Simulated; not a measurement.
# LaB3H: what a guessed cell relaxes into

Aim: relax a trial structure of LaB3H and see where it ends.

Program: an electronic-structure code. Level of theory: DFT PBE, scalar-relativistic, plane waves, PAW. These are calculated values, not measurements.

## 1. Starting point

The structure is tetragonal, space group P4/mmm (No. 123). The conventional cell has a = 3.192 Å, b = 3.192 Å, c = 5.096 Å, α = 90.00°, β = 90.00°, γ = 90.00°. Around La (site symmetry 4/mmm) lie 6 B at 1.76 to 2.26 Å. B (site symmetry 4mm) has 1 B at 1.58 Å and 1 La at 1.76 Å in its first shell of neighbours. Around B (site symmetry 4/mmm) lie 4 La at 2.26 Å. H (site symmetry 4/mmm) is surrounded by 10 B at 2.39 to 2.55 Å.

Coordinates:

```xyz
5
Lattice="3.1919 0.0000 0.0000 0.0000 3.1919 0.0000 0.0000 0.0000 5.0956" Properties=species:S:1:pos:R:3 pbc="T T T"
La    0.0000    0.0000    0.0000
B     0.0000    0.0000    3.3365
B     0.0000    0.0000    1.7591
B     1.5960    1.5960    0.0000
H     1.5960    1.5960    2.5478
```

The cell is invented: random cell by space group and Wyckoff sites (P4/mmm, No. 123). Lengths come from tabulated atomic sizes and are only a guess.

## 2. The guess as it stands, on a coarse mesh

Input file input.yaml:

```yaml
crystal:
  lattice:
    - [3.19190905, 0.0, 0.0]
    - [0.0, 3.19190905, 0.0]
    - [0.0, 0.0, 5.09558066]
  atoms:
    - { symbol: La, position: [0.0, 0.0, 0.0] }
    - { symbol: B, position: [0.0, 0.0, 0.65477661] }
    - { symbol: B, position: [0.0, 0.0, 0.34522339] }
    - { symbol: B, position: [0.5, 0.5, 0.0] }
    - { symbol: H, position: [0.5, 0.5, 0.5] }
basis:
  ecutwfc: 420
kpoints:
  mp_grid: { grid: [6, 6, 4] }
hamiltonian:
  xc: pbe
scf:
  occupations: { method: gaussian, width: 0.1 }
  lower_state_search: "off"
output:
  forces: true
  stress: true
  eigenvalues: true
```

Command:

```console
> dft run input.yaml --threads 1 --pin off --max-ram 2560MiB --backend cpu --events-out ev --progress --plain --runs-dir out
```

Output, shortened:

```text
[...]
SCF converged after 8 iterations
Free energy (F): -6716.051653 eV
[...]
E sigma→0 (E₀):  -6716.046718 eV
Entropy (-TS):   -0.009870 eV (-1.974 meV/atom)
Fermi energy:    11.021767 eV
[...]
--- Forces (eV/Å), atoms counted from 1 ---
  atom   1  La     0.00000000     0.00000000     0.00000000
  atom   2  B      0.00000000     0.00000000   -12.70602473
  atom   3  B      0.00000000     0.00000000    12.70602473
  atom   4  B      0.00000000     0.00000000     0.00000000
  atom   5  H      0.00000000     0.00000000     0.00000000
[...]
--- Stress (GPa, compression-positive) ---
       29.688185       0.000000       0.000000
        0.000000      29.688185       0.000000
        0.000000       0.000000     131.514779
  P = ⅓ Tr σ = 63.6304 GPa (636.304 kbar)
--- Band table (eV; the first three rows and the last of 30) ---
  k-point 0: bands = ["-21.0323", "-7.5004", "-3.6625", "-3.6625", "1.5877", "4.2568", "10.0173", "10.1086", "10.1622", "11.4088", "11.4088", "12.1693", "12.1693", "12.2326", "12.7537", "12.7537"]
[...]
```

Run time: 3.6 s. Hardware: 1 thread of Arm Neoverse N1, shared host; peak memory 0.32 GiB.

Read-out: pressure 63.6 GPa, largest force 12.71 eV/Å, gap on this mesh none (metal). A cheap, loose relaxation comes first.

## 3. Coarse relaxation

input.yaml: that of step 2 with these lines changed.

```diff
@@ -24 +24,6 @@
   eigenvalues: true
+relax:
+  adjacent_minimum: "off"
+  f_tol: 0.04
+  max_steps: 70
+  cell: { stress_tol: 0.4 }
```

Command:

```console
> dft run input.yaml --threads 1 --pin off --max-ram 2560MiB --backend cpu --events-out ev --progress --plain --runs-dir out
```

Output:

```text
Warning: RAYON_NUM_THREADS=1 ignored (pool sized by the plan → 1); use --threads N
Engine: dft, aarch64-unknown-linux-gnu
Pseudopotentials: kind: paw
Pseudopotential: La, paw, valence charge 11, recommended cutoff 420 eV (normal), La.paw
Pseudopotential: B, paw, valence charge 3, recommended cutoff 420 eV (normal), B.paw
Pseudopotential: H, paw, valence charge 1, recommended cutoff 420 eV (normal), H.paw
Functional definition: PBE
  parameter kappa = 0.804
  parameter beta = 0.06672455060314922
  exchange = pbe_x(kappa = kappa, mu = beta*pi^2/3)
  correlation = pbe_c(beta = beta)
Crystal: 5 atoms, lattice volume = 51.915 Å³
Basis set: ecut = 420 eV, 1009 PW (Γ), exchange–correlation on 48×48×72 points (8 copies of the dense FFT grid, shifted against one another)
Bands: 16, of which v1, the nominal top of the filled ones, is band 11 counted from 1 (10 counted from 0)
Symmetry: 16 space group operations
Space group: P4/mmm (ITA 123), of the structure as read, at distance tolerance 3.7e-5 Å
k-points: 30 of 144
Non-local potential: La, projectors of the file, l = 0: 3, l = 1: 2, l = 2: 2, l = 3: 3
Non-local potential: B, projectors of the file, l = 0: 2, l = 1: 2, l = 2: 1
Non-local potential: H, projectors of the file, l = 0: 2, l = 1: 1
PAW form: soft (Blöchl's): semilocal exchange-correlation on the pseudo side does not see the compensation charge
PAW one-centre angular grid: La, 590 points (default); XC on 64 Gauss nodes
PAW one-centre angular grid: B, 110 points (default); XC on 64 Gauss nodes
PAW one-centre angular grid: H, 110 points (default); XC on 64 Gauss nodes
Initial density: superposition of atomic densities (neutral atoms: chi_scale 0, normalization atom), corrected by the library's trained network
Initial wavefunctions: pseudopotential atomic-orbital guess
Functional: x = pbe(κ = 0.804, μ = 0.2195149727645171), c = pbe(β = 0.06672455060314922)
SCF iter   1: F=—  HF=-6716.791695 eV  |F-HF|=—  |Δ(HF+E_count)|=         —  Δρ=5.52e-2  dr2=3.09e0  ethr=1.77e-3  ⟨swp⟩=4.9  Hψ=2473  notcnv=0
preconditioner: auto → Kerker (q_TF=auto, 2.346 Å⁻¹)  [metal: Δε(μ)=0.052 eV  Ē_g=9.613 eV  σ=0.100 eV  W_gap=0.29  n_scr=14 (ndim 8)  ℏωp=22.5 eV  f_vac=0.000  D(μ)=2.27/eV (n_scr^D=20)]
SCF iter   2: F=—  HF=-6716.111327 eV  |F-HF|=—  |Δ(HF+E_count)|=   6.80e-1  Δρ=1.76e-2  dr2=2.67e-1  ethr=1.77e-3  ⟨swp⟩=3.1  Hψ=1146  notcnv=0  defer=25
SCF iter   3: F=—  HF=-6716.051550 eV  |F-HF|=—  |Δ(HF+E_count)|=   5.98e-2  Δρ=4.95e-3  dr2=9.60e-3  ethr=1.27e-3  ⟨swp⟩=2.6  Hψ=842  notcnv=0  defer=25
SCF iter   4: F=—  HF=-6716.051680 eV  |F-HF|=—  |Δ(HF+E_count)|=   1.30e-4  Δρ=1.34e-3  dr2=1.04e-3  ethr=4.57e-5  ⟨swp⟩=2.8  Hψ=905  notcnv=0  defer=26
SCF iter   5: F=—  HF=-6716.051652 eV  |F-HF|=—  |Δ(HF+E_count)|=   2.86e-5  Δρ=2.96e-4  dr2=4.68e-5  ethr=4.94e-6  ⟨swp⟩=2.5  Hψ=641  notcnv=0  defer=26
SCF iter   6: F=—  HF=-6716.051652 eV  |F-HF|=—  |Δ(HF+E_count)|=   3.12e-7  Δρ=7.65e-5  dr2=2.78e-6  ethr=2.23e-7  ⟨swp⟩=2.4  Hψ=747  notcnv=0  defer=25
SCF iter   7: F=—  HF=-6716.051653 eV  |F-HF|=—  |Δ(HF+E_count)|=   6.69e-7  Δρ=1.73e-5  dr2=1.92e-7  ethr=1.32e-8  ⟨swp⟩=2.2  Hψ=717  notcnv=0  defer=25
SCF iter   8: F=-6716.051653 eV  HF=-6716.051653 eV  |F-HF|=1.52e-9  |Δ(HF+E_count)|=   5.92e-8  Δρ=3.69e-6  dr2=8.36e-9  ethr=4.76e-10  ⟨swp⟩=9.4  Hψ=2462  notcnv=0
SCF 1 converged in 8 iterations: F = -6716.051653 eV  dr2 = 8.36e-9
relax step   1: F+E_penalty+E_count = -6716.05165287 eV  Δ(F+E_penalty+E_count) = +0.000e0 eV  max|allowed force component| = 1.271e1 eV/Å  Δτ_max = 0.0000 Å  P = +63.630 GPa  Ω = 51.915 Å³  (8 SCF iters, dr2 threshold 1.00e-7 eV, accepted)
Crystal: 5 atoms, lattice volume = 56.818 Å³
Basis set: ecut = 420 eV, 1137 PW (Γ), exchange–correlation on 48×48×72 points (8 copies of the dense FFT grid, shifted against one another)
Initial density: handed on by an earlier stage of this run
Initial wavefunctions: those handed on with the density
SCF iter   1: F=—  HF=-6719.667937 eV  |F-HF|=—  |Δ(HF+E_count)|=         —  Δρ=3.12e-2  dr2=9.49e-1  ethr=3.10e-3  ⟨swp⟩=9.0  Hψ=3424  notcnv=0
preconditioner: auto → Kerker (q_TF=auto, 2.311 Å⁻¹)  [metal: Δε(μ)=0.025 eV  Ē_g=9.391 eV  σ=0.100 eV  W_gap=0.14  n_scr=14 (ndim 8)  ℏωp=21.5 eV  f_vac=0.000  D(μ)=4.06/eV (n_scr^D=38)]
SCF iter   2: F=—  HF=-6719.496480 eV  |F-HF|=—  |Δ(HF+E_count)|=   1.71e-1  Δρ=1.71e-2  dr2=2.64e-1  ethr=3.10e-3  ⟨swp⟩=2.0  Hψ=845  notcnv=0  defer=24
SCF iter   3: F=—  HF=-6719.422889 eV  |F-HF|=—  |Δ(HF+E_count)|=   7.36e-2  Δρ=2.72e-3  dr2=9.92e-3  ethr=1.26e-3  ⟨swp⟩=2.3  Hψ=740  notcnv=0  defer=26
SCF iter   4: F=—  HF=-6719.421953 eV  |F-HF|=—  |Δ(HF+E_count)|=   9.36e-4  Δρ=1.08e-3  dr2=1.18e-3  ethr=4.72e-5  ⟨swp⟩=1.7  Hψ=773  notcnv=0  defer=24
SCF iter   5: F=—  HF=-6719.421903 eV  |F-HF|=—  |Δ(HF+E_count)|=   4.98e-5  Δρ=2.11e-4  dr2=2.07e-5  ethr=5.63e-6  ⟨swp⟩=2.4  Hψ=668  notcnv=0  defer=24
SCF iter   6: F=—  HF=-6719.421935 eV  |F-HF|=—  |Δ(HF+E_count)|=   3.19e-5  Δρ=7.57e-5  dr2=3.65e-6  ethr=9.86e-8  ⟨swp⟩=2.2  Hψ=726  notcnv=0  defer=22
SCF iter   7: F=-6719.421935 eV  HF=-6719.421935 eV  |F-HF|=7.50e-8  |Δ(HF+E_count)|=   3.18e-7  Δρ=1.84e-5  dr2=2.07e-7  ethr=2.38e-9  ⟨swp⟩=7.0  Hψ=2692  notcnv=0
SCF 2 converged in 7 iterations: F = -6719.421935 eV  dr2 = 2.07e-7
relax step   2: F+E_penalty+E_count = -6719.42193533 eV  Δ(F+E_penalty+E_count) = -3.370e0 eV  max|allowed force component| = 4.831e0 eV/Å  Δτ_max = 0.0749 Å  P = +40.058 GPa  Ω = 56.818 Å³  energy of the carried Pulay correction = -4.906e-3 eV  (7 SCF iters, dr2 threshold 5.00e-7 eV, accepted)
Crystal: 5 atoms, lattice volume = 62.827 Å³
Basis set: ecut = 420 eV, 1243 PW (Γ), exchange–correlation on 48×48×72 points (8 copies of the dense FFT grid, shifted against one another)
SCF iter   1: F=—  HF=-6721.154043 eV  |F-HF|=—  |Δ(HF+E_count)|=         —  Δρ=2.51e-2  dr2=8.57e-1  ethr=3.10e-3  ⟨swp⟩=9.8  Hψ=3477  notcnv=0
preconditioner: auto → Kerker (q_TF=auto, 2.273 Å⁻¹)  [metal: Δε(μ)=0.048 eV  Ē_g=9.052 eV  σ=0.100 eV  W_gap=0.25  n_scr=16 (ndim 8)  ℏωp=20.4 eV  f_vac=0.000  D(μ)=2.96/eV (n_scr^D=28)]
SCF iter   2: F=—  HF=-6721.032452 eV  |F-HF|=—  |Δ(HF+E_count)|=   1.22e-1  Δρ=1.39e-2  dr2=2.42e-1  ethr=3.10e-3  ⟨swp⟩=1.6  Hψ=753  notcnv=0  defer=12
SCF iter   3: F=—  HF=-6720.973520 eV  |F-HF|=—  |Δ(HF+E_count)|=   5.89e-2  Δρ=2.55e-3  dr2=1.22e-2  ethr=1.15e-3  ⟨swp⟩=2.9  Hψ=738  notcnv=0  defer=24
SCF iter   4: F=—  HF=-6720.972037 eV  |F-HF|=—  |Δ(HF+E_count)|=   1.48e-3  Δρ=9.39e-4  dr2=1.36e-3  ethr=5.79e-5  ⟨swp⟩=1.9  Hψ=758  notcnv=0  defer=21
SCF iter   5: F=—  HF=-6720.972037 eV  |F-HF|=—  |Δ(HF+E_count)|=   3.93e-7  Δρ=1.85e-4  dr2=1.71e-5  ethr=6.47e-6  ⟨swp⟩=2.3  Hψ=673  notcnv=0  defer=21
SCF iter   6: F=—  HF=-6720.972084 eV  |F-HF|=—  |Δ(HF+E_count)|=   4.66e-5  Δρ=4.99e-5  dr2=1.46e-6  ethr=8.14e-8  ⟨swp⟩=2.1  Hψ=745  notcnv=0  defer=22
SCF iter   7: F=-6720.972084 eV  HF=-6720.972084 eV  |F-HF|=2.97e-7  |Δ(HF+E_count)|=   5.15e-7  Δρ=1.86e-5  dr2=4.17e-7  ethr=2.38e-9  ⟨swp⟩=9.5  Hψ=2583  notcnv=0
SCF 3 converged in 7 iterations: F = -6720.972084 eV  dr2 = 4.17e-7
relax step   3: F+E_penalty+E_count = -6720.97208382 eV  Δ(F+E_penalty+E_count) = -1.550e0 eV  max|allowed force component| = 9.964e-1 eV/Å  Δτ_max = 0.0409 Å  P = +22.302 GPa  Ω = 62.827 Å³  energy of the carried Pulay correction = -1.035e-2 eV  (7 SCF iters, dr2 threshold 5.00e-7 eV, accepted)
[... from here on, the SCF cycles and remarks between the steps are left out ...]
relax step   4: F+E_penalty+E_count = -6721.69662751 eV  Δ(F+E_penalty+E_count) = -7.245e-1 eV  max|allowed force component| = 1.360e0 eV/Å  Δτ_max = 0.0070 Å  P = +12.591 GPa  Ω = 68.519 Å³  energy of the carried Pulay correction = -1.501e-2 eV  (7 SCF iters, dr2 threshold 5.00e-7 eV, accepted)
relax step   5: F+E_penalty+E_count = -6722.30871221 eV  Δ(F+E_penalty+E_count) = -6.121e-1 eV  max|allowed force component| = 1.644e-1 eV/Å  Δτ_max = 0.0286 Å  P = +10.562 GPa  Ω = 73.944 Å³  energy of the carried Pulay correction = -1.907e-2 eV  (7 SCF iters, dr2 threshold 5.00e-7 eV, accepted)
relax step   6: F+E_penalty+E_count = -6722.71230456 eV  Δ(F+E_penalty+E_count) = -4.036e-1 eV  max|allowed force component| = 1.667e-1 eV/Å  Δτ_max = 0.0132 Å  P = +6.883 GPa  Ω = 78.169 Å³  energy of the carried Pulay correction = -2.201e-2 eV  (6 SCF iters, dr2 threshold 5.00e-7 eV, accepted)
relax step   7: F+E_penalty+E_count = -6722.98253394 eV  Δ(F+E_penalty+E_count) = -2.702e-1 eV  max|allowed force component| = 5.878e-2 eV/Å  Δτ_max = 0.0145 Å  P = +4.075 GPa  Ω = 82.218 Å³  energy of the carried Pulay correction = -2.465e-2 eV  (7 SCF iters, dr2 threshold 5.00e-7 eV, accepted)
relax step   8: F+E_penalty+E_count = -6723.14128523 eV  Δ(F+E_penalty+E_count) = -1.588e-1 eV  max|allowed force component| = 1.262e-1 eV/Å  Δτ_max = 0.0103 Å  P = +1.503 GPa  Ω = 85.328 Å³  energy of the carried Pulay correction = -2.658e-2 eV  (6 SCF iters, dr2 threshold 5.00e-7 eV, accepted)
relax step   9: F+E_penalty+E_count = -6723.17225057 eV  Δ(F+E_penalty+E_count) = -3.097e-2 eV  max|allowed force component| = 9.060e-2 eV/Å  Δτ_max = 0.0080 Å  P = -0.658 GPa  Ω = 87.205 Å³  energy of the carried Pulay correction = -2.771e-2 eV  (6 SCF iters, dr2 threshold 5.00e-7 eV, accepted)
relax step  10: F+E_penalty+E_count = -6723.17606147 eV  Δ(F+E_penalty+E_count) = -3.811e-3 eV  max|allowed force component| = 1.624e-2 eV/Å  Δτ_max = 0.0031 Å  P = -0.164 GPa  Ω = 86.617 Å³  energy of the carried Pulay correction = -2.736e-2 eV  (6 SCF iters, dr2 threshold 5.00e-7 eV, accepted)
relax step  11: F+E_penalty+E_count = -6723.51749692 eV  Δ(F+E_penalty+E_count) = -3.414e-1 eV  max|allowed force component| = 2.325e-1 eV/Å  Δτ_max = 0.0000 Å  P = +2.397 GPa  Ω = 86.617 Å³  stress off target by 5.30e0 GPa  SCF on the basis re-selected at this cell (its energy is not comparable with the rows above)  (6 SCF iters)
relax step  12: F+E_penalty+E_count = -6723.57116025 eV  Δ(F+E_penalty+E_count) = -5.366e-2 eV  max|allowed force component| = 1.443e-1 eV/Å  Δτ_max = 0.0106 Å  P = +0.838 GPa  Ω = 89.352 Å³  energy of the carried Pulay correction = -1.587e-3 eV  (6 SCF iters, dr2 threshold 5.00e-7 eV, accepted)
relax step  13: F+E_penalty+E_count = -6723.57782531 eV  Δ(F+E_penalty+E_count) = -6.665e-3 eV  max|allowed force component| = 8.738e-2 eV/Å  Δτ_max = 0.0076 Å  P = +0.078 GPa  Ω = 92.055 Å³  energy of the carried Pulay correction = -3.294e-3 eV  (6 SCF iters, dr2 threshold 5.00e-7 eV, accepted)
relax step  14: F+E_penalty+E_count = -6723.57776492 eV  Δ(F+E_penalty+E_count) = +6.039e-5 eV  max|allowed force component| = 6.515e-2 eV/Å  Δτ_max = 0.0027 Å  P = -0.109 GPa  Ω = 92.501 Å³  energy of the carried Pulay correction = -3.589e-3 eV  (6 SCF iters, dr2 threshold 4.77e-7 eV, accepted)
relax step  15: F+E_penalty+E_count = -6723.57805255 eV  Δ(F+E_penalty+E_count) = -2.876e-4 eV  max|allowed force component| = 1.098e-3 eV/Å  Δτ_max = 0.0004 Å  P = +0.004 GPa  Ω = 92.375 Å³  energy of the carried Pulay correction = -3.488e-3 eV  (6 SCF iters, dr2 threshold 2.65e-7 eV, accepted)
Basis set: ecut = 420 eV, 1805 PW (Γ), exchange–correlation on 48×48×100 points (8 copies of the dense FFT grid, shifted against one another)
iter 1 solved again at ethr=1.20e-7 eV; its pass at ethr=3.10e-3 eV (dr2=2.51e-5 eV) is discarded
SCF iter   1: F=—  HF=-6723.581667 eV  |F-HF|=—  |Δ(HF+E_count)|=         —  Δρ=1.35e-4  dr2=2.37e-6  ethr=1.20e-7  ⟨swp⟩=3.5  Hψ=3786  notcnv=0
preconditioner: auto → Kerker (q_TF=auto, 2.131 Å⁻¹)  [metal: Δε(μ)=0.016 eV  Ē_g=8.466 eV  σ=0.100 eV  W_gap=0.09  n_scr=16 (ndim 8)  ℏωp=16.8 eV  f_vac=0.000  D(μ)=4.51/eV (n_scr^D=38)]
SCF iter   2: F=—  HF=-6723.581781 eV  |F-HF|=—  |Δ(HF+E_count)|=   1.14e-4  Δρ=7.14e-5  dr2=5.54e-7  ethr=1.13e-8  ⟨swp⟩=2.2  Hψ=630  notcnv=0
SCF iter   3: F=—  HF=-6723.581806 eV  |F-HF|=—  |Δ(HF+E_count)|=   2.47e-5  Δρ=5.56e-6  dr2=1.11e-8  ethr=2.64e-9  ⟨swp⟩=2.0  Hψ=675  notcnv=0
iter 4 did not close the SCF: its close was put off for the readings that it lacked (scf_convergence_deferred on its scf_iter line)
SCF iter   4: F=-6723.581806 eV  HF=-6723.581806 eV  |F-HF|=8.02e-10  |Δ(HF+E_count)|=   4.51e-8  Δρ=6.21e-7  dr2=2.56e-10  ethr=5.30e-11  ⟨swp⟩=2.0  Hψ=668  notcnv=0
iter 5 did not close the SCF: its close was put off for the readings that it lacked (scf_convergence_deferred on its scf_iter line)
SCF iter   5: F=-6723.581806 eV  HF=-6723.581806 eV  |F-HF|=1.09e-11  |Δ(HF+E_count)|=  9.02e-10  Δρ=1.14e-7  dr2=1.25e-11  ethr=1.22e-12  ⟨swp⟩=2.3  Hψ=741  notcnv=0
SCF iter   6: F=-6723.581806 eV  HF=-6723.581806 eV  |F-HF|=9.09e-13  |Δ(HF+E_count)|=  1.18e-11  Δρ=2.18e-8  dr2=7.02e-13  ethr=1.00e-12  ⟨swp⟩=2.8  Hψ=1538  notcnv=0
SCF 16 converged in 6 iterations: F = -6723.581806 eV  dr2 = 7.02e-13
relax step  16: F+E_penalty+E_count = -6723.58180583 eV  Δ(F+E_penalty+E_count) = -3.753e-3 eV  max|allowed force component| = 2.678e-4 eV/Å  Δτ_max = 0.0000 Å  P = +0.011 GPa  Ω = 92.375 Å³  stress off target by 8.79e-2 GPa  SCF on the basis re-selected at this cell (its energy is not comparable with the rows above)  (6 SCF iters)
basis re-selected at this cell: Δ(F+E_penalty+E_count) = -3.753e-3 eV, ΔP = +0.007 GPa vs the last step (what re-selecting the basis moved, of the pressure what is left beyond the Pulay correction that the steps carried, after the strain that the cell walked since its last selection, with what the two solves' SCF thresholds leave and, on support functions, any second-order correction that the steps lacked; it is no measure of the basis error at this ecutwfc). The dense FFT grid was sized anew with the basis: this SCF ran on 24×24×50 points, the steps before it on 24×24×48, so part of this shift can come from that change (see relax.cell in the input reference). This SCF's stress stands 8.79e-2 GPa from its target on what of the cell is left free (relax.cell.stress_tol is 4.00e-1 GPa) and its largest allowed force component is 2.68e-4 eV/Å (relax.f_tol is 4.00e-2 eV/Å): within both
SCF converged after 6 iterations
Free energy (F): -6723.581806 eV
Harris-Foulkes:  -6723.581806 eV  (|F-HF|=9.09e-13)
Internal energy: -6723.559239 eV  (E = F + TS)
E sigma→0 (E₀):  -6723.570522 eV
Entropy (-TS):   -0.022567 eV (-4.513 meV/atom)
Fermi energy:    4.543170 eV
--- Per-component energies (eV) ---
  E_band       = -98.119006
  E_kinetic    = 322.193371
  E_local      = -752.252946  (includes V_loc(G=0)·N_el)
  E_nonlocal   = 140.599011
  E_hartree    = 260.748125
  E_xc         = -233.832251
  E_vxc        = -259.130372  (∫ρ·V_xc dr)
  E_paw        = -5651.838124  (= ΣΔE_a)
  E_vpaw       = -71.023514  (= ΣTr[D̂ρ^β])
  E_aug_tail   = -0.000821  (compensation charges beyond the density's cutoff)
  E_ewald      = -809.175604
  E_smearing   = -0.022567  (= −TS)
  E_closure    = 0.000000  (closes the sum)
  Σ components = -6723.581806   (vs F -6723.581806, Δ=0.00e0)
--- Forces (eV/Å), atoms counted from 1 ---
  atom   1  La     0.00000000     0.00000000     0.00000000
  atom   2  B      0.00000000     0.00000000    -0.00026777
  atom   3  B      0.00000000     0.00000000     0.00026777
  atom   4  B      0.00000000     0.00000000     0.00000000
  atom   5  H     -0.00000000     0.00000000     0.00000000
  max |Σ_I F_I| component: 9.86e-32 eV/Å
--- Stress (GPa, compression-positive) ---
       -0.027698       0.000000       0.000000
        0.000000      -0.027698       0.000000
        0.000000       0.000000       0.087884
  P = ⅓ Tr σ = 0.0108 GPa (0.108 kbar)
--- Band table (eV; the first three rows and the last of 30) ---
  k-point 0: bands = ["-26.9472", "-10.6733", "-10.4111", "-10.4111", "-3.8696", "-1.5922", "1.7563", "2.9675", "4.6650", "4.8013", "5.3365", "5.6799", "5.6799", "5.7701", "5.7701", "7.6659"]
  k-point 1: bands = ["-26.9472", "-10.6754", "-10.4111", "-10.4111", "-3.8116", "-1.6242", "1.2778", "3.4232", "4.6660", "4.9626", "5.4512", "5.6663", "5.6663", "5.7303", "5.7303", "7.6641"]
  k-point 2: bands = ["-26.9472", "-10.6774", "-10.4111", "-10.4111", "-3.7497", "-1.6613", "0.9672", "3.6422", "4.6671", "5.1963", "5.6054", "5.6364", "5.6364", "5.7107", "5.7107", "7.6623"]
  k-point 29: bands = ["-26.6716", "-11.5425", "-11.5425", "-10.3438", "-2.2773", "-1.8117", "2.4486", "3.3034", "3.3034", "3.5214", "5.3367", "5.4316", "6.6323", "6.6323", "7.0648", "7.0648"]
--- Relaxed structure (14 steps of the walk, 14 accepted, 2 SCFs on fresh bases) ---
  F+E_penalty+E_count = -6723.58180583 eV   max|allowed force component| = 2.678e-4 eV/Å   (the final SCF, on the basis selected at the relaxed cell)
  cell:  # Å, volume = 92.3748 Å³
    - [3.562281458536279, -4.840653206487145e-34, 0.0]
    - [-4.840653206487145e-34, 3.562281458536279, 0.0]
    - [0.0, 0.0, 7.279421795133659]
  atoms:
    - { symbol: La, position: [-3.5620040458660037e-34, -1.0261857237690676e-34, 1.7021842962807765e-20] }
    - { symbol: B, position: [-2.4077697532378333e-36, 3.856556264286728e-36, 0.6135491844152531] }
    - { symbol: B, position: [-5.14322894153701e-35, 4.529464935610705e-35, 0.3864508155847469] }
    - { symbol: B, position: [0.5, 0.5, 1.7021842962807765e-20] }
    - { symbol: H, position: [0.5, 0.5, 0.49999999999999994] }
```

Run time: 74 s. Hardware: 1 thread of Arm Neoverse N1, shared host; peak memory 0.36 GiB.

The steps of the relaxation:

```csv
step,E - E(step 1) (eV/cell),largest force component (eV/Å),pressure (GPa),volume (Å³)
1,0.0000,12.7060,63.63,51.92
2,-3.3703,4.8312,40.06,56.82
3,-4.9204,0.9964,22.30,62.83
4,-5.6450,1.3600,12.59,68.52
5,-6.2571,0.1644,10.56,73.94
6,-6.6607,0.1667,6.88,78.17
7,-6.9309,0.0588,4.07,82.22
8,-7.0896,0.1262,1.50,85.33
9,-7.1206,0.0906,-0.66,87.21
10,-7.1244,0.0162,-0.16,86.62
11,-7.4658,0.2325,2.40,86.62
12,-7.5195,0.1443,0.84,89.35
13,-7.5262,0.0874,0.08,92.06
14,-7.5261,0.0651,-0.11,92.50
15,-7.5264,0.0011,0.00,92.37
16,-7.5302,0.0003,0.01,92.37
```

Step 1 is the start. Steps 11, 16 each repeat the geometry before them on a plane-wave basis chosen anew, so the energy can jump there without any move.

|  | before | after | change |
| --- | --- | --- | --- |
| a (Å) | 3.192 | 3.562 | +11.6 % |
| b (Å) | 3.192 | 3.562 | +11.6 % |
| c (Å) | 5.096 | 7.279 | +42.9 % |
| volume (Å³/atom) | 10.38 | 18.47 | +77.9 % |
| shortest distance (Å) | 1.577 | 1.653 | +4.8 % |
| space group (0.01 Å) | P4/mmm | P4/mmm | same |


The run keeps the 16 symmetry operations of the start, so it could not have lowered the symmetry.

(Part 1 of 2 ends here.)
